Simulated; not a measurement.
# BaAl: a trial structure relaxed

Where does BaAl go from the start given, FeS type (P4/nmm, No. 129)?

Method: DFT PBE, scalar-relativistic, plane waves, PAW.

## (1) The starting structure

It takes space group P4/nmm (No. 129, tetragonal). Conventional cell: a = 4.822 Å, b = 4.822 Å, c = 6.606 Å, α = 90.00°, β = 90.00°, γ = 90.00°. Ba (site symmetry -4m2) is surrounded by 4 Al at 2.96 Å. Al (site symmetry 4mm) is surrounded by 4 Ba at 2.96 Å.

As a file:

```cif
data_structure
_symmetry_space_group_name_H-M 'P 1'
_symmetry_Int_Tables_number 1
_cell_length_a 4.8216
_cell_length_b 4.8216
_cell_length_c 6.6058
_cell_angle_alpha 90.000
_cell_angle_beta 90.000
_cell_angle_gamma 90.000
_cell_volume 153.57
loop_
_atom_site_label
_atom_site_type_symbol
_atom_site_fract_x
_atom_site_fract_y
_atom_site_fract_z
_atom_site_occupancy
Ba1 Ba 0.00000 0.00000 0.00000 1
Ba2 Ba 0.50000 0.50000 0.00000 1
Al1 Al 0.00000 0.50000 0.26020 1
Al2 Al 0.50000 0.00000 0.73980 1
```

## (2) Probe: one point at the start

File input.yaml:

```yaml
crystal:
  lattice:
    - [4.8216222706, 0.0, 0.0]
    - [0.0, 4.8216222706, 0.0]
    - [0.0, 0.0, 6.6057603276]
  atoms:
    - { symbol: Ba, position: [0.0, 0.0, 0.0] }
    - { symbol: Ba, position: [0.5, 0.5, 0.0] }
    - { symbol: Al, position: [0.0, 0.5, 0.2602] }
    - { symbol: Al, position: [0.5, 0.0, 0.7398] }
basis:
  ecutwfc: 420
kpoints:
  mp_grid: { grid: [4, 4, 4] }
hamiltonian:
  xc: pbe
scf:
  occupations: { method: gaussian, width: 0.1 }
  lower_state_search: "off"
output:
  forces: true
  stress: true
  eigenvalues: true
```

Command:

```
$ dft run input.yaml --threads 1 --pin off --max-ram 2560MiB --backend cpu --events-out ev --progress --plain --runs-dir out
```

What it wrote, shortened:

```text
[...]
SCF converged after 7 iterations
Free energy (F): -12968.841300 eV
[...]
E sigma→0 (E₀):  -12968.833311 eV
Entropy (-TS):   -0.015978 eV (-3.994 meV/atom)
Fermi energy:    5.720350 eV
[...]
--- Forces (eV/Å), atoms counted from 1 ---
  atom   1  Ba     0.00000000     0.00000000     0.00000000
  atom   2  Ba     0.00000000     0.00000000     0.00000000
  atom   3  Al     0.00000000     0.00000000     2.70393742
  atom   4  Al     0.00000000     0.00000000    -2.70393742
[...]
--- Stress (GPa, compression-positive) ---
       10.651765       0.000000       0.000000
        0.000000      10.651765       0.000000
        0.000000       0.000000       5.712846
  P = ⅓ Tr σ = 9.0055 GPa (90.055 kbar)
--- Band table (eV; the first three rows and the last of 18) ---
  k-point 0: bands = ["-22.4669", "-21.8610", "-8.6013", "-8.6013", "-7.9913", "-7.1500", "-6.6960", "-6.6960", "0.4823", "1.4314", "4.1257", "5.0578", "5.0859", "5.0859", "5.6041", "7.1333", "7.1333"]
[...]
```

Run time: 4.8 s. Hardware: 1 thread of Arm Neoverse V1, shared host; peak memory 0.36 GiB.

From the probe: pressure 9.0 GPa, largest force 2.70 eV/Å, gap on this mesh none (metal). With stress or forces this large, a rough relaxation on a coarse mesh goes ahead of the careful one.

## (3) Coarse relaxation

Edit input.yaml of step 2 so:

```diff
@@ -23 +23,6 @@
   eigenvalues: true
+relax:
+  adjacent_minimum: "off"
+  f_tol: 0.04
+  max_steps: 70
+  cell: { stress_tol: 0.4 }
```

Command:

```
$ dft run input.yaml --threads 1 --pin off --max-ram 2560MiB --backend cpu --events-out ev --progress --plain --runs-dir out
```

What it wrote:

```text
Warning: RAYON_NUM_THREADS=1 ignored (pool sized by the plan → 1); use --threads N
Engine: dft, aarch64-unknown-linux-gnu
Pseudopotentials: kind: paw
Pseudopotential: Ba, paw, valence charge 10, recommended cutoff 420 eV (normal), Ba.paw
Pseudopotential: Al, paw, valence charge 3, recommended cutoff 420 eV (normal), Al.paw
Functional definition: PBE
  parameter kappa = 0.804
  parameter beta = 0.06672455060314922
  exchange = pbe_x(kappa = kappa, mu = beta*pi^2/3)
  correlation = pbe_c(beta = beta)
Crystal: 4 atoms, lattice volume = 153.571 Å³
Basis set: ecut = 420 eV, 2963 PW (Γ), exchange–correlation on 72×72×90 points (8 copies of the dense FFT grid, shifted against one another)
Bands: 17, of which v1, the nominal top of the filled ones, is band 13 counted from 1 (12 counted from 0)
Symmetry: 16 space group operations
Space group: P4/nmm (ITA 129), of the structure as read, at distance tolerance 5.4e-5 Å
k-points: 18 of 64
Non-local potential: Ba, projectors of the file, l = 0: 3, l = 1: 2, l = 2: 2, l = 3: 2
Non-local potential: Al, projectors of the file, l = 0: 2, l = 1: 2, l = 2: 1
PAW form: soft (Blöchl's): semilocal exchange-correlation on the pseudo side does not see the compensation charge
PAW one-centre angular grid: Ba, 194 points (default); XC on 64 Gauss nodes
PAW one-centre angular grid: Al, 110 points (default); XC on 64 Gauss nodes
Initial density: superposition of atomic densities (neutral atoms: chi_scale 0, normalization atom), corrected by the library's trained network
Initial wavefunctions: pseudopotential atomic-orbital guess
Functional: x = pbe(κ = 0.804, μ = 0.2195149727645171), c = pbe(β = 0.06672455060314922)
SCF iter   1: F=—  HF=-12968.873125 eV  |F-HF|=—  |Δ(HF+E_count)|=         —  Δρ=4.14e-3  dr2=1.41e-1  ethr=1.77e-3  ⟨swp⟩=8.2  Hψ=2133  notcnv=0
preconditioner: auto → Kerker (q_TF=auto, 2.029 Å⁻¹)  [metal: Δε(μ)=0.040 eV  Ē_g=3.018 eV  σ=0.100 eV  W_gap=0.22  n_scr=20 (ndim 8)  ℏωp=9.5 eV  f_vac=0.000  D(μ)=3.23/eV (n_scr^D=20)]
SCF iter   2: F=—  HF=-12968.854222 eV  |F-HF|=—  |Δ(HF+E_count)|=   1.89e-2  Δρ=2.64e-3  dr2=6.57e-2  ethr=5.42e-4  ⟨swp⟩=1.1  Hψ=452  notcnv=0
SCF iter   3: F=—  HF=-12968.840971 eV  |F-HF|=—  |Δ(HF+E_count)|=   1.33e-2  Δρ=7.30e-4  dr2=1.63e-3  ethr=2.53e-4  ⟨swp⟩=2.0  Hψ=401  notcnv=0
SCF iter   4: F=—  HF=-12968.841329 eV  |F-HF|=—  |Δ(HF+E_count)|=   3.58e-4  Δρ=2.35e-4  dr2=6.07e-4  ethr=6.27e-6  ⟨swp⟩=2.2  Hψ=381  notcnv=0
SCF iter   5: F=—  HF=-12968.841287 eV  |F-HF|=—  |Δ(HF+E_count)|=   4.23e-5  Δρ=5.94e-5  dr2=5.97e-6  ethr=2.34e-6  ⟨swp⟩=2.0  Hψ=384  notcnv=0
SCF iter   6: F=—  HF=-12968.841300 eV  |F-HF|=—  |Δ(HF+E_count)|=   1.27e-5  Δρ=1.42e-5  dr2=4.95e-7  ethr=2.29e-8  ⟨swp⟩=2.3  Hψ=530  notcnv=0  defer=2
SCF iter   7: F=-12968.841300 eV  HF=-12968.841300 eV  |F-HF|=4.12e-8  |Δ(HF+E_count)|=   4.35e-7  Δρ=4.07e-6  dr2=3.91e-8  ethr=3.85e-10  ⟨swp⟩=7.7  Hψ=1763  notcnv=0
SCF 1 converged in 7 iterations: F = -12968.841300 eV  dr2 = 3.91e-8
relax step   1: F+E_penalty+E_count = -12968.84130010 eV  Δ(F+E_penalty+E_count) = +0.000e0 eV  max|allowed force component| = 2.704e0 eV/Å  Δτ_max = 0.0000 Å  P = +9.005 GPa  Ω = 153.571 Å³  (7 SCF iters, dr2 threshold 1.00e-7 eV, accepted)
Crystal: 4 atoms, lattice volume = 162.778 Å³
Basis set: ecut = 420 eV, 3187 PW (Γ), exchange–correlation on 72×72×90 points (8 copies of the dense FFT grid, shifted against one another)
Initial density: handed on by an earlier stage of this run
Initial wavefunctions: those handed on with the density
iter 1 solved again at ethr=2.18e-3 eV; its pass at ethr=3.10e-3 eV (dr2=5.66e-1 eV) is discarded
SCF iter   1: F=—  HF=-12970.250283 eV  |F-HF|=—  |Δ(HF+E_count)|=         —  Δρ=7.20e-3  dr2=5.66e-1  ethr=2.18e-3  ⟨swp⟩=1.0  Hψ=2145  notcnv=0
preconditioner: auto → Kerker (q_TF=auto, 2.010 Å⁻¹)  [metal: Δε(μ)=0.083 eV  Ē_g=3.008 eV  σ=0.100 eV  W_gap=0.41  n_scr=20 (ndim 8)  ℏωp=9.2 eV  f_vac=0.000  D(μ)=3.47/eV (n_scr^D=20)]
SCF iter   2: F=—  HF=-12970.178608 eV  |F-HF|=—  |Δ(HF+E_count)|=   7.17e-2  Δρ=4.40e-3  dr2=2.14e-1  ethr=2.18e-3  ⟨swp⟩=1.0  Hψ=306  notcnv=0
preconditioner: auto → Resta (q_TF=auto, 2.010 Å⁻¹)  ε∞=10.3  [insulator: Δε(μ)=0.122 eV  Ē_g=3.021 eV  σ=0.100 eV  W_gap=0.51  n_scr=20 (ndim 8)  ℏωp=9.2 eV  f_vac=0.000  D(μ)=3.60/eV (n_scr^D=20)  ε∞_Penn≈10.3]
SCF iter   3: F=—  HF=-12970.141022 eV  |F-HF|=—  |Δ(HF+E_count)|=   3.76e-2  Δρ=9.96e-4  dr2=3.13e-3  ethr=8.24e-4  ⟨swp⟩=2.3  Hψ=445  notcnv=0
SCF iter   4: F=—  HF=-12970.141728 eV  |F-HF|=—  |Δ(HF+E_count)|=   7.07e-4  Δρ=3.92e-4  dr2=1.57e-3  ethr=1.20e-5  ⟨swp⟩=2.1  Hψ=416  notcnv=0
SCF iter   5: F=—  HF=-12970.141541 eV  |F-HF|=—  |Δ(HF+E_count)|=   1.87e-4  Δρ=8.51e-5  dr2=1.99e-5  ethr=6.03e-6  ⟨swp⟩=2.1  Hψ=364  notcnv=0
SCF iter   6: F=—  HF=-12970.141571 eV  |F-HF|=—  |Δ(HF+E_count)|=   3.06e-5  Δρ=2.12e-5  dr2=1.04e-6  ethr=7.67e-8  ⟨swp⟩=2.1  Hψ=533  notcnv=0
SCF iter   7: F=-12970.141572 eV  HF=-12970.141572 eV  |F-HF|=2.45e-8  |Δ(HF+E_count)|=   6.58e-7  Δρ=2.95e-6  dr2=1.85e-8  ethr=1.54e-9  ⟨swp⟩=7.5  Hψ=1754  notcnv=0
SCF 2 converged in 7 iterations: F = -12970.141572 eV  dr2 = 1.85e-8
relax step   2: F+E_penalty+E_count = -12970.14157191 eV  Δ(F+E_penalty+E_count) = -1.300e0 eV  max|allowed force component| = 1.797e0 eV/Å  Δτ_max = 0.1950 Å  P = +4.407 GPa  Ω = 162.778 Å³  energy of the carried Pulay correction = -6.332e-4 eV  (7 SCF iters, dr2 threshold 4.00e-7 eV, accepted)
Crystal: 4 atoms, lattice volume = 166.621 Å³
Basis set: ecut = 420 eV, 3259 PW (Γ), exchange–correlation on 72×72×90 points (8 copies of the dense FFT grid, shifted against one another)
iter 1 solved again at ethr=1.03e-3 eV; its pass at ethr=3.10e-3 eV (dr2=2.67e-1 eV) is discarded
SCF iter   1: F=—  HF=-12970.978232 eV  |F-HF|=—  |Δ(HF+E_count)|=         —  Δρ=4.90e-3  dr2=2.67e-1  ethr=1.03e-3  ⟨swp⟩=1.0  Hψ=2206  notcnv=0
preconditioner: auto → Kerker (q_TF=auto, 2.002 Å⁻¹)  [metal: Δε(μ)=0.017 eV  Ē_g=3.019 eV  σ=0.100 eV  W_gap=0.09  n_scr=20 (ndim 8)  ℏωp=9.1 eV  f_vac=0.000  D(μ)=3.81/eV (n_scr^D=28)]
SCF iter   2: F=—  HF=-12970.945103 eV  |F-HF|=—  |Δ(HF+E_count)|=   3.31e-2  Δρ=3.06e-3  dr2=1.03e-1  ethr=1.03e-3  ⟨swp⟩=1.0  Hψ=306  notcnv=0
SCF iter   3: F=—  HF=-12970.927805 eV  |F-HF|=—  |Δ(HF+E_count)|=   1.73e-2  Δρ=7.62e-4  dr2=1.82e-3  ethr=3.96e-4  ⟨swp⟩=2.3  Hψ=407  notcnv=0
SCF iter   4: F=—  HF=-12970.928103 eV  |F-HF|=—  |Δ(HF+E_count)|=   2.98e-4  Δρ=3.08e-4  dr2=1.06e-3  ethr=6.98e-6  ⟨swp⟩=2.0  Hψ=491  notcnv=0
SCF iter   5: F=—  HF=-12970.927969 eV  |F-HF|=—  |Δ(HF+E_count)|=   1.34e-4  Δρ=7.41e-5  dr2=3.65e-5  ethr=4.06e-6  ⟨swp⟩=2.1  Hψ=379  notcnv=0
SCF iter   6: F=—  HF=-12970.927981 eV  |F-HF|=—  |Δ(HF+E_count)|=   1.18e-5  Δρ=1.89e-5  dr2=1.81e-6  ethr=1.41e-7  ⟨swp⟩=2.0  Hψ=462  notcnv=0
SCF iter   7: F=-12970.927981 eV  HF=-12970.927981 eV  |F-HF|=2.47e-9  |Δ(HF+E_count)|=   2.06e-7  Δρ=3.83e-6  dr2=6.58e-8  ethr=1.54e-9  ⟨swp⟩=8.1  Hψ=1967  notcnv=0
SCF 3 converged in 7 iterations: F = -12970.927981 eV  dr2 = 6.58e-8
relax step   3: F+E_penalty+E_count = -12970.92798112 eV  Δ(F+E_penalty+E_count) = -7.864e-1 eV  max|allowed force component| = 1.388e0 eV/Å  Δτ_max = 0.1949 Å  P = +1.697 GPa  Ω = 166.621 Å³  energy of the carried Pulay correction = -8.867e-4 eV  (7 SCF iters, dr2 threshold 4.00e-7 eV, accepted)
[... from here on, the SCF cycles and remarks between the steps are left out ...]
relax step   4: F+E_penalty+E_count = -12971.59346338 eV  Δ(F+E_penalty+E_count) = -6.655e-1 eV  max|allowed force component| = 1.241e0 eV/Å  Δτ_max = 0.1949 Å  P = +0.049 GPa  Ω = 166.192 Å³  energy of the carried Pulay correction = -8.587e-4 eV  (7 SCF iters, dr2 threshold 4.00e-7 eV, accepted)
relax step   5: F+E_penalty+E_count = -12972.24591968 eV  Δ(F+E_penalty+E_count) = -6.525e-1 eV  max|allowed force component| = 1.117e0 eV/Å  Δτ_max = 0.1950 Å  P = -1.065 GPa  Ω = 162.731 Å³  energy of the carried Pulay correction = -6.301e-4 eV  (6 SCF iters, dr2 threshold 4.00e-7 eV, accepted)
relax step   6: F+E_penalty+E_count = -12972.91515103 eV  Δ(F+E_penalty+E_count) = -6.692e-1 eV  max|allowed force component| = 9.490e-1 eV/Å  Δτ_max = 0.1949 Å  P = -1.771 GPa  Ω = 156.430 Å³  energy of the carried Pulay correction = -2.007e-4 eV  (7 SCF iters, dr2 threshold 4.00e-7 eV, accepted)
relax step   7: F+E_penalty+E_count = -12973.46349008 eV  Δ(F+E_penalty+E_count) = -5.483e-1 eV  max|allowed force component| = 6.588e-1 eV/Å  Δτ_max = 0.1805 Å  P = -1.625 GPa  Ω = 148.409 Å³  energy of the carried Pulay correction = +3.719e-4 eV  (7 SCF iters, dr2 threshold 4.00e-7 eV, accepted)
relax step   8: F+E_penalty+E_count = -12973.79834944 eV  Δ(F+E_penalty+E_count) = -3.349e-1 eV  max|allowed force component| = 4.275e-1 eV/Å  Δτ_max = 0.1672 Å  P = -0.583 GPa  Ω = 139.738 Å³  energy of the carried Pulay correction = +1.026e-3 eV  (6 SCF iters, dr2 threshold 4.00e-7 eV, accepted)
relax step   9: F+E_penalty+E_count = -12973.96387893 eV  Δ(F+E_penalty+E_count) = -1.655e-1 eV  max|allowed force component| = 6.705e-2 eV/Å  Δτ_max = 0.1956 Å  P = +0.133 GPa  Ω = 136.559 Å³  energy of the carried Pulay correction = +1.276e-3 eV  (6 SCF iters, dr2 threshold 4.00e-7 eV, accepted)
relax step  10: F+E_penalty+E_count = -12974.04149692 eV  Δ(F+E_penalty+E_count) = -7.762e-2 eV  max|allowed force component| = 3.033e-2 eV/Å  Δτ_max = 0.0837 Å  P = +0.601 GPa  Ω = 136.293 Å³  energy of the carried Pulay correction = +1.297e-3 eV  (7 SCF iters, dr2 threshold 4.00e-7 eV, accepted)
relax step  11: F+E_penalty+E_count = -12974.15232320 eV  Δ(F+E_penalty+E_count) = -1.108e-1 eV  max|allowed force component| = 1.987e-1 eV/Å  Δτ_max = 0.0859 Å  P = +0.820 GPa  Ω = 135.550 Å³  energy of the carried Pulay correction = +1.356e-3 eV  (6 SCF iters, dr2 threshold 4.00e-7 eV, accepted)
relax step  12: F+E_penalty+E_count = -12974.17505014 eV  Δ(F+E_penalty+E_count) = -2.273e-2 eV  max|allowed force component| = 1.294e-1 eV/Å  Δτ_max = 0.0301 Å  P = +0.259 GPa  Ω = 137.860 Å³  energy of the carried Pulay correction = +1.173e-3 eV  (6 SCF iters, dr2 threshold 4.00e-7 eV, accepted)
relax step  13: F+E_penalty+E_count = -12974.18547156 eV  Δ(F+E_penalty+E_count) = -1.042e-2 eV  max|allowed force component| = 3.449e-2 eV/Å  Δτ_max = 0.0533 Å  P = -0.138 GPa  Ω = 139.987 Å³  energy of the carried Pulay correction = +1.007e-3 eV  (6 SCF iters, dr2 threshold 4.00e-7 eV, accepted)
Basis set: ecut = 420 eV, 2747 PW (Γ), exchange–correlation on 80×80×60 points (8 copies of the dense FFT grid, shifted against one another)
Initial wavefunctions: pseudopotential atomic-orbital guess (no wavefunctions were taken with the density)
iter 1 solved again at ethr=6.09e-7 eV; its pass at ethr=3.10e-3 eV (dr2=1.58e-4 eV) is discarded
SCF iter   1: F=—  HF=-12974.207632 eV  |F-HF|=—  |Δ(HF+E_count)|=         —  Δρ=3.52e-4  dr2=3.53e-5  ethr=6.09e-7  ⟨swp⟩=3.4  Hψ=2767  notcnv=0
preconditioner: auto → Resta (q_TF=auto, 2.061 Å⁻¹)  ε∞=3.4  [insulator: Δε(μ)=0.100 eV  Ē_g=9.427 eV  σ=0.100 eV  W_gap=0.52  n_scr=18 (ndim 8)  ℏωp=14.7 eV  f_vac=0.000  D(μ)=2.31/eV (n_scr^D=10)  ε∞_Penn≈3.4]
SCF iter   2: F=—  HF=-12974.207885 eV  |F-HF|=—  |Δ(HF+E_count)|=   2.54e-4  Δρ=1.86e-4  dr2=9.05e-6  ethr=1.36e-7  ⟨swp⟩=2.0  Hψ=386  notcnv=0
SCF iter   3: F=—  HF=-12974.207938 eV  |F-HF|=—  |Δ(HF+E_count)|=   5.27e-5  Δρ=7.35e-6  dr2=2.96e-8  ethr=3.48e-8  ⟨swp⟩=2.0  Hψ=498  notcnv=0
SCF iter   4: F=—  HF=-12974.207939 eV  |F-HF|=—  |Δ(HF+E_count)|=   7.88e-7  Δρ=8.09e-7  dr2=9.44e-10  ethr=9.85e-12  ⟨swp⟩=7.1  Hψ=1806  notcnv=0
SCF iter   5: F=-12974.207939 eV  HF=-12974.207939 eV  |F-HF|=7.28e-12  |Δ(HF+E_count)|=  2.47e-10  Δρ=1.31e-7  dr2=3.25e-11  ethr=3.63e-12  ⟨swp⟩=2.7  Hψ=1094  notcnv=0
SCF 14 converged in 5 iterations: F = -12974.207939 eV  dr2 = 3.25e-11
relax step  14: F+E_penalty+E_count = -12974.20793894 eV  Δ(F+E_penalty+E_count) = -2.247e-2 eV  max|allowed force component| = 3.469e-2 eV/Å  Δτ_max = 0.0000 Å  P = +0.025 GPa  Ω = 139.987 Å³  stress off target by 1.74e-1 GPa  SCF on the basis re-selected at this cell (its energy is not comparable with the rows above)  (5 SCF iters)
basis re-selected at this cell: Δ(F+E_penalty+E_count) = -2.247e-2 eV, ΔP = +0.162 GPa vs the last step (what re-selecting the basis moved, of the pressure what is left beyond the Pulay correction that the steps carried, after the strain that the cell walked since its last selection, with what the two solves' SCF thresholds leave and, on support functions, any second-order correction that the steps lacked; it is no measure of the basis error at this ecutwfc). The dense FFT grid was sized anew with the basis: this SCF ran on 40×40×30 points, the steps before it on 36×36×45, so part of this shift can come from that change (see relax.cell in the input reference). This SCF's stress stands 1.74e-1 GPa from its target on what of the cell is left free (relax.cell.stress_tol is 4.00e-1 GPa) and its largest allowed force component is 3.47e-2 eV/Å (relax.f_tol is 4.00e-2 eV/Å): within both
SCF converged after 5 iterations
Free energy (F): -12974.207939 eV
Harris-Foulkes:  -12974.207939 eV  (|F-HF|=7.28e-12)
Internal energy: -12974.196454 eV  (E = F + TS)
E sigma→0 (E₀):  -12974.202196 eV
Entropy (-TS):   -0.011485 eV (-2.871 meV/atom)
Fermi energy:    6.855742 eV
--- Per-component energies (eV) ---
  E_band       = -113.867173
  E_kinetic    = 375.669644
  E_local      = -657.545071  (includes V_loc(G=0)·N_el)
  E_nonlocal   = 136.337855
  E_hartree    = 217.233716
  E_xc         = -411.678433
  E_vxc        = -324.010820  (∫ρ·V_xc dr)
  E_paw        = -11386.220091  (= ΣΔE_a)
  E_vpaw       = -78.786176  (= ΣTr[D̂ρ^β])
  E_aug_tail   = -0.000007  (compensation charges beyond the density's cutoff)
  E_ewald      = -1247.994068
  E_smearing   = -0.011485  (= −TS)
  E_closure    = 0.000000  (closes the sum)
  Σ components = -12974.207939   (vs F -12974.207939, Δ=0.00e0)
--- Forces (eV/Å), atoms counted from 1 ---
  atom   1  Ba     0.00000000     0.00000000     0.00000000
  atom   2  Ba     0.00000000     0.00000000     0.00000000
  atom   3  Al     0.00000000     0.00000000    -0.03469078
  atom   4  Al     0.00000000     0.00000000     0.03469078
  max |Σ_I F_I| component: 6.94e-18 eV/Å
--- Stress (GPa, compression-positive) ---
        0.123667       0.000000       0.000000
        0.000000       0.123667       0.000000
        0.000000       0.000000      -0.173587
  P = ⅓ Tr σ = 0.0246 GPa (0.246 kbar)
--- Band table (eV; the first three rows and the last of 18) ---
  k-point 0: bands = ["-21.0924", "-20.9928", "-6.6361", "-6.6361", "-6.1807", "-6.0728", "-6.0728", "-6.0288", "1.0550", "2.6924", "6.7969", "6.7969", "7.1629", "7.2948", "7.6969", "8.9143", "9.2791"]
  k-point 1: bands = ["-21.0800", "-20.9818", "-6.6018", "-6.6018", "-6.4221", "-6.2094", "-6.0525", "-6.0525", "1.6998", "3.1506", "5.8169", "5.8169", "6.0531", "7.0606", "7.6161", "8.7595", "8.7595"]
  k-point 2: bands = ["-21.0675", "-20.9707", "-6.6432", "-6.5668", "-6.5668", "-6.3806", "-6.0320", "-6.0320", "2.7057", "4.1258", "4.5733", "5.1973", "5.2040", "5.2040", "8.0816", "8.2267", "8.2267"]
  k-point 17: bands = ["-21.0182", "-21.0182", "-6.6808", "-6.6808", "-6.4924", "-6.4924", "-5.9662", "-5.9662", "2.4348", "2.4348", "6.6221", "6.6221", "6.9486", "6.9486", "7.5625", "7.5625", "9.7775"]
--- Relaxed structure (13 steps of the walk, 13 accepted, 1 SCFs on fresh bases) ---
  F+E_penalty+E_count = -12974.20793894 eV   max|allowed force component| = 3.469e-2 eV/Å   (the final SCF, on the basis selected at the relaxed cell)
  cell:  # Å, volume = 139.9873 Å³
    - [5.7049415079346835, 3.641524512497098e-33, 0.0]
    - [3.294712654164042e-33, 5.7049415079346835, 0.0]
    - [0.0, 0.0, 4.301167689968972]
  atoms:
    - { symbol: Ba, position: [-3.5672295289716615e-35, -3.130346306177975e-36, -1.050430769477866e-18] }
    - { symbol: Ba, position: [0.5, 0.5, -1.050430769477866e-18] }
    - { symbol: Al, position: [1.925016700434677e-35, 0.5, 0.5030175621282554] }
    - { symbol: Al, position: [0.5, 5.529303288482581e-36, 0.4969824378717446] }
```

Run time: 73 s. Hardware: 1 thread of Arm Neoverse V1, shared host; peak memory 0.39 GiB.

Step by step:

| step | energy from step 1 (eV/cell) | largest force component (eV/Å) | pressure (GPa) | volume (Å³) |
| --- | --- | --- | --- | --- |
| 1 | 0.0000 | 2.7039 | 9.01 | 153.57 |
| 2 | -1.3003 | 1.7969 | 4.41 | 162.78 |
| 3 | -2.0867 | 1.3882 | 1.70 | 166.62 |
| 4 | -2.7522 | 1.2407 | 0.05 | 166.19 |
| 5 | -3.4046 | 1.1165 | -1.07 | 162.73 |
| 6 | -4.0739 | 0.9490 | -1.77 | 156.43 |
| 7 | -4.6222 | 0.6588 | -1.63 | 148.41 |
| 8 | -4.9570 | 0.4275 | -0.58 | 139.74 |
| 9 | -5.1226 | 0.0670 | 0.13 | 136.56 |
| 10 | -5.2002 | 0.0303 | 0.60 | 136.29 |
| 11 | -5.3110 | 0.1987 | 0.82 | 135.55 |
| 12 | -5.3337 | 0.1294 | 0.26 | 137.86 |
| 13 | -5.3442 | 0.0345 | -0.14 | 139.99 |
| 14 | -5.3666 | 0.0347 | 0.02 | 139.99 |

Step 1 is the start. Step 14 repeats the geometry before it on a plane-wave basis chosen anew for that cell, so its energy need not be comparable with the rows above.

|  | before | after | change |
| --- | --- | --- | --- |
| a (Å) | 4.822 | 5.705 | +18.3 % |
| b (Å) | 4.822 | 5.705 | +18.3 % |
| c (Å) | 6.606 | 4.301 | -34.9 % |
| volume (Å³/atom) | 38.39 | 35.00 | -8.8 % |
| shortest distance (Å) | 2.961 | 3.565 | +20.4 % |
| space group (0.01 Å) | P4/nmm | P4/nmm | same |

Forces and stress were held to the start's 16 operations: a distortion of lower symmetry was not tested.

(Continued in part 2 of 2.)
